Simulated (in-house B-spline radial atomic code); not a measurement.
**Rg⁴⁸⁺: excited configurations**

How much energy does it take to promote electrons of Rg⁴⁸⁺ to other shells? Each configuration is solved by itself and compared with the reference.

The numbers are computed with in-house B-spline radial atomic code version 1 (Dirac-Hartree-Fock, average of configuration, Fermi nucleus, basis-set limit), except any that are marked as measured or tabulated.

### 1 What is computed

- element: roentgenium (Z = 111)
- charge: +48
- electrons: 63
- configuration: [Kr] 4d10 4f14 5s2 5p1
- Hamiltonian: Dirac-Coulomb
- nucleus: Fermi, rms radius 6.052 fm

The outer shells:

[Kr] 4d10 4f14 5s2 5p1
```
[Kr] core
4d [↑↓][↑↓][↑↓][↑↓][↑↓]
4f [↑↓][↑↓][↑↓][↑↓][↑↓][↑↓][↑↓]
5s [↑↓]
5p [↑ ][  ][  ]
```

The boxes draw the filling by Hund's rule, which heavy ions in jj coupling don't follow; these runs average over all states of the configuration.

The configuration is taken from the isoelectronic series, and need not be the lowest at this charge.

Input settings:

```ini
Z = 111
electrons = 63.0
configuration = [Kr] 4d10 4f14 5s2 5p1
hamiltonian = dirac
method = hf
spin_polarised = False
nucleus = fermi
rms_radius = 6.0522139476378785
mass_number = 282
atomic_mass = 282.169343
speed_of_light = 137.035999084
```

From the earlier run of the reference: total energy -44853.760346 hartree. Levels, eight at most:

| orbital | occupation | energy (eV) | <r> (bohr) |
| --- | --- | --- | --- |
| 4p3/2 | 4 | -3776.41 | 0.2656 |
| 4d3/2 | 4 | -3399.37 | 0.2559 |
| 4d5/2 | 6 | -3275.50 | 0.2664 |
| 4f5/2 | 6 | -2789.45 | 0.2437 |
| 4f7/2 | 8 | -2752.74 | 0.2486 |
| 5s1/2 | 2 | -2379.11 | 0.4289 |
| 5p1/2 | 0.333333 | -2272.33 | 0.4312 |
| 5p3/2 | 0.666667 | -2011.31 | 0.4878 |

### 2 Configuration [Kr] 4d8 4f14 5s2 5p1 7p1 7g1

The settings differ from step 1 so:

```diff
@@ -2,3 +2,3 @@
 electrons = 63.0
-configuration = [Kr] 4d10 4f14 5s2 5p1
+configuration = [Kr] 4d8 4f14 5s2 5p1 7p1 7g1
 hamiltonian = dirac
```

Main fields of the result record, rounded:

```text
{
  "status": "converged",
  "iterations": 14,
  "energy [hartree]": {"total": -44667.3177056, "kinetic": 63566.9203872, "nuclear": -118595.381367, "coulomb": 10932.1093087, "exact_exchange": -570.96603411},
  "breit [hartree]": {"gaunt": 84.01044, "retardation": -8.440893, "frequency_dependence": -2.431813},
  "qed [hartree]": {"uehling": -28.96789, "wichmann_kroll": 1.820762},
  "recoil [hartree]": 0.04336781,
  "orbitals [hartree, bohr; first row names the columns]": [
    ["name", "occ", "eps", "<r>"],
    ["1s1/2", 2.0, -6977.7759, 0.009994],
    ["2s1/2", 2.0, -1480.3643, 0.04096],
    ["2p1/2", 2.0, -1441.5366, 0.031909],
    ["2p3/2", 4.0, -1062.3892, 0.04506],
    ["3s1/2", 2.0, -452.78931, 0.10814],
    ["3p1/2", 2.0, -434.37373, 0.10012],
    ["3p3/2", 4.0, -341.62519, 0.12322],
    ["3d3/2", 4.0, -313.51278, 0.10526],
    ["3d5/2", 6.0, -297.49385, 0.1116],
    ["4s1/2", 2.0, -179.12138, 0.22947],
    ["4p1/2", 2.0, -170.04935, 0.22507],
    ["4p3/2", 4.0, -142.47676, 0.26392],
    ["4d3/2", 3.2, -128.92202, 0.25371],
    ["4d5/2", 4.8, -124.29372, 0.26395],
    ["4f5/2", 6.0, -106.5378, 0.24089],
    ["4f7/2", 8.0, -105.15825, 0.24557],
    ["5s1/2", 2.0, -90.044886, 0.42376],
    ["5p1/2", 0.33333, -84.913634, 0.42522],
    ["5p3/2", 0.66667, -74.933708, 0.48096],
    ["7p1/2", 0.33333, -36.884613, 1.0195],
    ["7p3/2", 0.66667, -34.252486, 1.1022],
    ["7g7/2", 0.44444, -26.066838, 1.199],
    ["7g9/2", 0.55556, -26.020821, 1.2021]
  ],
  "sum_r [bohr^k]": {"-1": 1069.237, "1": 13.38473, "2": 5.967253},
  "energy_minus_base [hartree]": 186.44264
}
```

It took 1.8 s on 1 thread, shared host.

energy_minus_base is the energy less that of the reference run.

### 3 Configuration [Kr] 4d8 4f14 5s2 5p1 5g1 7f1

The settings differ from step 2 so:

```diff
@@ -2,3 +2,3 @@
 electrons = 63.0
-configuration = [Kr] 4d8 4f14 5s2 5p1 7p1 7g1
+configuration = [Kr] 4d8 4f14 5s2 5p1 5g1 7f1
 hamiltonian = dirac
```

From the record:

```text
{
  "status": "converged",
  "iterations": 9,
  "energy [hartree]": {"total": -44687.6258578, "kinetic": 63581.903039, "nuclear": -118690.656112, "coulomb": 10992.6213537, "exact_exchange": -571.494138484},
  "breit [hartree]": {"gaunt": 83.98245, "retardation": -8.438128, "frequency_dependence": -2.429645},
  "qed [hartree]": {"uehling": -28.96572, "wichmann_kroll": 1.820604},
  "recoil [hartree]": 0.04334637,
  "orbitals [hartree, bohr; first row names the columns]": [
    ["name", "occ", "eps", "<r>"],
    ["1s1/2", 2.0, -6976.8883, 0.009994],
    ["2s1/2", 2.0, -1479.4125, 0.040959],
    ["2p1/2", 2.0, -1440.5975, 0.031908],
    ["2p3/2", 4.0, -1061.4294, 0.045059],
    ["3s1/2", 2.0, -451.78074, 0.10813],
    ["3p1/2", 2.0, -433.36886, 0.10012],
    ["3p3/2", 4.0, -340.61172, 0.12321],
    ["3d3/2", 4.0, -312.509, 0.10525],
    ["3d5/2", 6.0, -296.4869, 0.11159],
    ["4s1/2", 2.0, -178.10461, 0.22953],
    ["4p1/2", 2.0, -169.03336, 0.22512],
    ["4p3/2", 4.0, -141.48073, 0.26406],
    ["4d3/2", 3.2, -127.92983, 0.25388],
    ["4d5/2", 4.8, -123.30744, 0.26415],
    ["4f5/2", 6.0, -105.54653, 0.24112],
    ["4f7/2", 8.0, -104.16891, 0.24583],
    ["5s1/2", 2.0, -89.214334, 0.4248],
    ["5p1/2", 0.33333, -85.285544, 0.4267],
    ["5p3/2", 0.66667, -75.427593, 0.48231],
    ["5g7/2", 0.44444, -52.122894, 0.48963],
    ["5g9/2", 0.55556, -52.027652, 0.49161],
    ["7f5/2", 0.42857, -28.073924, 1.19],
    ["7f7/2", 0.57143, -27.923174, 1.1972]
  ],
  "sum_r [bohr^k]": {"-1": 1070.095, "1": 12.80335, "2": 4.922395},
  "energy_minus_base [hartree]": 166.134488
}
```

It took 1.4 s on 1 thread, shared host.

### 4 Energies above the reference

| net move | configuration | energy above the reference (eV) | largest <r> (bohr) |
| --- | --- | --- | --- |
| 2×4d → 5g, 7f | [Kr] 4d8 4f14 5s2 5p1 5g1 7f1 | 4520.75 | 1.20 |
| 2×4d → 7g, 7p | [Kr] 4d8 4f14 5s2 5p1 7p1 7g1 | 5073.36 | 1.20 |

The energies run from 4520.75 eV (2×4d → 5g, 7f) to 5073.36 eV (2×4d → 7g, 7p). 2 of them lie more than 2 % above the ionisation threshold that Koopmans' theorem gives (2011.31 eV), where such states can decay by emitting an electron. Two partly filled shells share a symmetry and can mix in the average, which may lower the energy, for: 2×4d → 7g, 7p. These are averages over configurations, without correlation, not spectroscopic levels.
